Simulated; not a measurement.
# GdO: the cost of one run

Program: an electronic-structure code. Level of theory: DFT PBEsol+U (U_eff = 2 eV on Gd f), plane waves, PAW, no spin–orbit coupling unless a run says so. These are calculated values, not measurements.

1 further run of the same task is left out (it didn't finish). Runs told in other sessions of the task aren't counted.

### Step 1. The structure to begin with

It takes space group F-43m (No. 216, cubic). The conventional cell has a = 5.400 Å, b = 5.400 Å, c = 5.400 Å, α = 90.00°, β = 90.00°, γ = 90.00°. Gd (site symmetry -43m) has 4 O at 2.34 Å in its first shell of neighbours. O (site symmetry -43m) is surrounded by 4 Gd at 2.34 Å.

As a file:

```
CELL_PARAMETERS angstrom
0.00000 2.70000 2.70000
2.70000 0.00000 2.70000
5.40000 5.40000 0.00000
ATOMIC_POSITIONS crystal
Gd 0.00000 0.00000 0.00000
O 0.25000 0.25000 0.12500
Gd 0.00000 0.00000 0.50000
O 0.25000 0.25000 0.62500
```

Magnetic order typed: antiferromagnetic, doubled cell 0 0 1/2.

### Step 2. From atoms, symmetry kept, no search

input.yaml

```yaml
crystal:
  lattice:
    - [0.0, 2.7, 2.7]
    - [2.7, 0.0, 2.7]
    - [5.4, 5.4, 0.0]
  atoms:
    - { symbol: Gd, position: [0.0, 0.0, 0.0], spin: 7.0, spin_axis: [0.57735, 0.57735, 0.57735] }
    - { symbol: O, position: [0.25, 0.25, 0.125] }
    - { symbol: Gd, position: [0.0, 0.0, 0.5], spin: 7.0, spin_axis: [-0.57735, -0.57735, -0.57735] }
    - { symbol: O, position: [0.25, 0.25, 0.625] }
basis:
  ecutwfc: 420
  ecutrho_ratio: 4
kpoints:
  mp_grid: { grid: [6, 6, 6] }
hamiltonian:
  xc: pbesol
  hubbard:
    sites: [{ site: 0, l: f, u_eff: 2.0 }, { site: 2, l: f, u_eff: 2.0 }]
scf:
  occupations: { method: gaussian, width: 0.05 }
  lower_state_search: "off"
  max_iter: 150
output:
  forces: true
  stress: true
  eigenvalues: true
  populations: true
  hubbard: { sites: [{ site: 0, l: f }, { site: 2, l: f }] }
magnetization:
  noncollinear: true
  spin_orbit: true
```

This run includes spin–orbit coupling.

Command:

```console
$ dft run input.yaml --threads 4 --pin off --max-ram 6144MiB --backend cpu --events-out ev --progress --plain --runs-dir out
```

What time and memory should one allow on 4 threads of AMD EPYC 9R45 (Zen 5), shared host?

About 37 s, with a peak of 1.6 GiB.
